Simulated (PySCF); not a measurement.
# AsBH₁₂N₂Si₂: NMR shifts at several levels of theory, part 2 of 2

PySCF 2.14.0. Atoms count from 0.

### Step 6. NMR shieldings: CAM-B3LYP/pcSseg-1

What the job is given:

```
{"job": {"kind": "nmr", "xc": "CAM-B3LYP", "basis": "pcSseg-1", "pop": false}, "charge": 0, "multiplicity": 1}
N      0.395984    -1.281667     1.507247
B     -0.031662     0.044867     1.315293
As     2.737751    -1.010330    -0.943458
N     -0.961581     0.436243     0.283002
Si    -1.374771     2.130788     0.058142
Si    -1.686333    -0.764913    -0.775068
H      1.043853    -1.519209     2.244818
H      0.098730    -2.085552     0.968487
H      0.425794     0.887825     2.056047
H      3.767110    -0.458268    -1.928933
H      1.782188     0.150593    -1.188000
H      3.397581    -0.301287     0.233438
H     -2.830166     2.367593     0.311681
H     -0.565769     2.961587     0.992661
H     -1.093936     2.549097    -1.350859
H     -2.683561    -0.074123    -1.645249
H     -2.371617    -1.829813     0.020105
H     -0.660081    -1.429997    -1.636210
```

Method: GIAO CAM-B3LYP/pcSseg-1 NMR shielding, non-relativistic, gas phase.

Log:

```text
coarse grid: 65240 points
cycle   1  E = -2956.2512419641  dE = -8.240e-01  |g| = 8.530e-01  |ddm| = 3.586e+00
cycle   2  E = -2956.2514011243  dE = -1.592e-04  |g| = 7.242e-01  |ddm| = 7.804e-01
cycle   3  E = -2956.3230430560  dE = -7.164e-02  |g| = 1.385e-01  |ddm| = 4.972e-01
cycle   4  E = -2956.3267202097  dE = -3.677e-03  |g| = 4.309e-02  |ddm| = 1.116e-01
cycle   5  E = -2956.3270064173  dE = -2.862e-04  |g| = 1.014e-02  |ddm| = 3.141e-02
cycle   6  E = -2956.3270255764  dE = -1.916e-05  |g| = 3.224e-03  |ddm| = 9.071e-03
cycle   7  E = -2956.3270275209  dE = -1.944e-06  |g| = 7.643e-04  |ddm| = 2.711e-03
final grid: 134584 points
cycle   8  E = -2956.3270170708  dE = -4.216e-08  |g| = 8.147e-04  |ddm| = 1.747e-03
cycle   9  E = -2956.3270170519  dE =  1.899e-08  |g| = 9.131e-04  |ddm| = 1.115e-03
cycle  10  E = -2956.3270171624  dE = -1.106e-07  |g| = 6.434e-05  |ddm| = 5.301e-04
cycle  11  E = -2956.3270171632  dE = -7.358e-10  |g| = 1.578e-05  |ddm| = 5.578e-05
converged SCF energy = -2956.3270171632

GIAO shielding tensors (ppm)
atom      isotropic    diamagn.    paramagn.     s11        s22        s33       span
  0 N      176.665     319.977    -143.312    107.808    209.861    212.326    104.518
  1 B       68.292     196.335    -128.044     35.769     65.026    104.079     68.310
  2 As    1854.313    2877.035   -1022.722   1775.010   1879.801   1908.127    133.117
  3 N      217.785     331.553    -113.768    138.149    244.767    270.438    132.290
  4 Si     383.259     878.663    -495.404    327.845    363.207    458.726    130.881
  5 Si     402.370     880.512    -478.142    364.749    377.645    464.716     99.967
  6 H       28.497      31.291      -2.794     24.225     24.925     36.341     12.117
  7 H       28.598      33.857      -5.259     24.992     26.284     34.516      9.524
  8 H       26.999      32.310      -5.311     24.556     28.005     28.437      3.882
  9 H       28.932      28.764       0.168     21.967     23.073     41.756     19.789
 10 H       29.048      32.350      -3.302     21.369     25.252     40.522     19.154
 11 H       29.012      30.077      -1.065     21.702     25.507     39.826     18.124
 12 H       26.727      28.028      -1.300     23.103     24.740     32.339      9.235
 13 H       26.604      29.038      -2.434     23.473     25.401     30.938      7.465
 14 H       26.711      29.303      -2.592     23.318     25.233     31.581      8.263
 15 H       26.836      29.291      -2.455     23.226     25.719     31.563      8.337
 16 H       26.818      29.694      -2.877     23.783     24.641     32.028      8.244
 17 H       26.689      31.192      -4.503     22.481     27.029     30.557      8.075
```

Run time: 42 s. Hardware: 1 thread, shared host.

This run: δ N0 90.6, N3 49.5, B1 31.1, As2 29, H13 4.72, H17 4.64 ppm.

### Step 7. Nuclear shieldings: wB97X-D/pcSseg-1

The job, as its differences from that of step 6:

```diff
@@ -1,2 +1,2 @@
-{"job": {"kind": "nmr", "xc": "CAM-B3LYP", "basis": "pcSseg-1", "pop": false}, "charge": 0, "multiplicity": 1}
+{"job": {"kind": "nmr", "xc": "wB97X-D", "basis": "pcSseg-1", "pop": false}, "charge": 0, "multiplicity": 1}
 N      0.395984    -1.281667     1.507247
```

Level: GIAO wB97X-D/pcSseg-1 NMR shielding, non-relativistic, gas phase.

Log:

```text
coarse grid: 65240 points
cycle   1  E = -2956.2009170445  dE = -8.416e-01  |g| = 8.156e-01  |ddm| = 3.576e+00
cycle   2  E = -2956.2190012417  dE = -1.808e-02  |g| = 6.359e-01  |ddm| = 7.164e-01
cycle   3  E = -2956.2731752511  dE = -5.417e-02  |g| = 1.091e-01  |ddm| = 4.070e-01
cycle   4  E = -2956.2755055176  dE = -2.330e-03  |g| = 3.551e-02  |ddm| = 9.514e-02
cycle   5  E = -2956.2757350679  dE = -2.296e-04  |g| = 9.293e-03  |ddm| = 2.937e-02
cycle   6  E = -2956.2757533897  dE = -1.832e-05  |g| = 2.756e-03  |ddm| = 1.181e-02
cycle   7  E = -2956.2757551114  dE = -1.722e-06  |g| = 6.548e-04  |ddm| = 3.237e-03
final grid: 134584 points
cycle   8  E = -2956.2758273068  dE = -7.988e-07  |g| = 6.694e-04  |ddm| = 2.382e-03
cycle   9  E = -2956.2758273310  dE = -2.412e-08  |g| = 6.041e-04  |ddm| = 9.058e-04
cycle  10  E = -2956.2758273960  dE = -6.503e-08  |g| = 7.929e-05  |ddm| = 3.602e-04
cycle  11  E = -2956.2758273975  dE = -1.543e-09  |g| = 2.807e-05  |ddm| = 9.093e-05
cycle  12  E = -2956.2758273978  dE = -2.647e-10  |g| = 1.366e-05  |ddm| = 5.415e-05
converged SCF energy = -2956.2758273978

GIAO shielding tensors (ppm)
atom      isotropic    diamagn.    paramagn.     s11        s22        s33       span
  0 N      178.748     320.829    -142.081    111.501    211.340    213.402    101.902
  1 B       72.403     196.684    -124.281     41.392     69.878    105.940     64.548
  2 As    1868.799    2877.737   -1008.938   1787.624   1895.113   1923.661    136.037
  3 N      220.677     331.579    -110.902    143.677    247.251    271.102    127.425
  4 Si     389.289     878.852    -489.563    335.006    368.848    464.015    129.009
  5 Si     407.892     880.749    -472.857    370.445    383.443    469.788     99.343
  6 H       28.549      31.296      -2.747     24.224     24.965     36.458     12.234
  7 H       28.634      33.940      -5.306     25.025     26.316     34.561      9.537
  8 H       27.071      32.394      -5.322     24.613     27.989     28.612      3.999
  9 H       28.944      28.800       0.144     21.938     23.059     41.834     19.896
 10 H       29.082      32.563      -3.481     21.390     25.278     40.579     19.189
 11 H       29.037      30.167      -1.129     21.705     25.514     39.892     18.186
 12 H       26.734      28.051      -1.317     23.094     24.732     32.378      9.284
 13 H       26.622      29.057      -2.435     23.459     25.399     31.007      7.548
 14 H       26.716      29.321      -2.605     23.300     25.230     31.619      8.320
 15 H       26.840      29.347      -2.507     23.203     25.708     31.610      8.407
 16 H       26.830      29.749      -2.919     23.788     24.628     32.074      8.286
 17 H       26.690      31.263      -4.573     22.459     27.025     30.585      8.126
```

Run time: 41 s. Hardware: 1 thread, shared host.

In short: δ N0 85.2, N3 43.3, B1 29.2, As2 27, H13 4.76, H17 4.69 ppm.

### Step 8. NMR shieldings: LC-wPBE/pcSseg-1

The job, as its differences from that of step 7:

```diff
@@ -1,2 +1,2 @@
-{"job": {"kind": "nmr", "xc": "wB97X-D", "basis": "pcSseg-1", "pop": false}, "charge": 0, "multiplicity": 1}
+{"job": {"kind": "nmr", "xc": "LC-wPBE", "basis": "pcSseg-1", "pop": false}, "charge": 0, "multiplicity": 1}
 N      0.395984    -1.281667     1.507247
```

Method: GIAO LC-wPBE/pcSseg-1 NMR shielding, non-relativistic, gas phase.

Log:

```text
coarse grid: 65240 points
cycle   1  E = -2955.6123308289  dE = -8.250e-01  |g| = 8.854e-01  |ddm| = 3.576e+00
cycle   2  E = -2955.6525348567  dE = -4.020e-02  |g| = 6.272e-01  |ddm| = 6.838e-01
cycle   3  E = -2955.6924742332  dE = -3.994e-02  |g| = 9.795e-02  |ddm| = 3.484e-01
cycle   4  E = -2955.6941969791  dE = -1.723e-03  |g| = 2.804e-02  |ddm| = 9.214e-02
cycle   5  E = -2955.6943767249  dE = -1.797e-04  |g| = 1.123e-02  |ddm| = 3.107e-02
cycle   6  E = -2955.6944037672  dE = -2.704e-05  |g| = 2.133e-03  |ddm| = 1.355e-02
cycle   7  E = -2955.6944049312  dE = -1.164e-06  |g| = 4.370e-04  |ddm| = 3.214e-03
final grid: 134584 points
cycle   8  E = -2955.6945412417  dE = -6.374e-07  |g| = 3.706e-04  |ddm| = 1.607e-03
cycle   9  E = -2955.6945412710  dE = -2.928e-08  |g| = 3.396e-04  |ddm| = 6.074e-04
cycle  10  E = -2955.6945412921  dE = -2.113e-08  |g| = 3.293e-05  |ddm| = 1.879e-04
cycle  11  E = -2955.6945412934  dE = -1.262e-09  |g| = 8.157e-06  |ddm| = 1.776e-04
cycle  12  E = -2955.6945412934  dE = -2.456e-11  |g| = 2.149e-06  |ddm| = 2.251e-05
converged SCF energy = -2955.6945412934

GIAO shielding tensors (ppm)
atom      isotropic    diamagn.    paramagn.     s11        s22        s33       span
  0 N      182.234     320.504    -138.270    112.196    215.030    219.476    107.280
  1 B       70.525     196.557    -126.032     37.007     65.544    109.025     72.017
  2 As    1880.347    2877.676    -997.329   1797.879   1908.350   1934.811    136.932
  3 N      228.254     332.286    -104.033    150.092    254.059    280.611    130.519
  4 Si     392.953     878.808    -485.855    338.275    372.531    468.052    129.777
  5 Si     411.272     880.610    -469.338    374.142    386.283    473.390     99.248
  6 H       28.466      31.353      -2.887     24.078     24.857     36.463     12.386
  7 H       28.561      33.847      -5.286     24.899     26.215     34.569      9.670
  8 H       26.927      32.302      -5.375     24.456     27.938     28.386      3.929
  9 H       28.867      28.622       0.245     21.766     22.916     41.919     20.152
 10 H       28.983      32.475      -3.492     21.174     25.095     40.679     19.506
 11 H       28.958      30.081      -1.123     21.525     25.348     40.000     18.475
 12 H       26.750      28.017      -1.267     23.103     24.721     32.427      9.324
 13 H       26.609      28.950      -2.342     23.384     25.384     31.058      7.674
 14 H       26.732      29.199      -2.466     23.315     25.211     31.671      8.356
 15 H       26.828      29.285      -2.457     23.117     25.698     31.670      8.553
 16 H       26.851      29.688      -2.837     23.771     24.645     32.136      8.365
 17 H       26.716      31.095      -4.378     22.477     27.031     30.641      8.164
```

It took 54 s on 1 thread, shared host.

In short: δ N0 85.5, N3 39.5, B1 30.7, As2 24, H13 4.72, H17 4.61 ppm.

### Step 9. Comparing the runs: NMR shifts

Shifts (ppm) of some atoms, chosen among heavy atoms and hydrogens apart, with basis size and wall time:

```csv
run,H13,H15,N0,N3,As2,Si4,Si5,functions,time
WP04/pcSseg-1,4.05,3.83,76.7,41.5,23,-42.4,-56.9,200,30 s
B97-2/pcSseg-1,4.72,4.48,86.0,44.3,26,-37.7,-56.1,200,30 s
BHandHLYP/pcSseg-1,4.59,4.36,85.2,44.2,28,-39.9,-57.1,200,29 s
CAM-B3LYP/pcSseg-1,4.72,4.49,90.6,49.5,29,-39.8,-59.0,200,42 s
wB97X-D/pcSseg-1,4.76,4.54,85.2,43.3,27,-36.4,-55.0,200,41 s
LC-wPBE/pcSseg-1,4.72,4.50,85.5,39.5,24,-34.5,-52.8,200,54 s
```

### Step 10. Summary of results

This closing draws on all 2 parts.

```
                                   quantity                                                                       value
                                point group                                                                          C1
       rotational constants (main isotopes)                                                        1.85, 0.53, 0.51 GHz
      1H shifts against TMS (WP04/pcSseg-1)  4.05, 4.03, 4.00, 3.99, 3.92, 3.83, 3.76, 2.73, 2.60, 2.10, 2.03, 2.02 ppm
     15N shifts against NH3 (WP04/pcSseg-1)                                                              76.7, 41.5 ppm
11B shifts against BF3·OEt2 (WP04/pcSseg-1)                                                                    30.0 ppm
   75As shifts against AsH3 (WP04/pcSseg-1)                                                                      23 ppm
    29Si shifts against TMS (WP04/pcSseg-1)                                                            -42.4, -56.9 ppm
                   range of the shift of N0                                                            76.7 to 90.6 ppm
```

In words: Single values in the summary come from the first run of each kind that ended normally (WP04/pcSseg-1), which need not be the best level. Relaxing lowered the energy by 0.178 eV in 6 steps; the close pair that moved most is B1–As2, from 3.472 to 3.726 Å. The structure rearranged or came apart on optimisation; the results belong to the end geometry, not to the formula as drawn. Shifts at one fixed geometry are not the observed spectrum, which averages over the motion. At WP04/pcSseg-1: The largest span, 122 ppm, is at N3, where the paramagnetic term is -129 ppm. In ppm, N0 moves most: its shift spreads over 13.9 ppm, from 76.7 (WP04/pcSseg-1) to 90.6 (CAM-B3LYP/pcSseg-1). Spin-orbit coupling is left out, which matters for shieldings and couplings at and beside the heavy atoms.
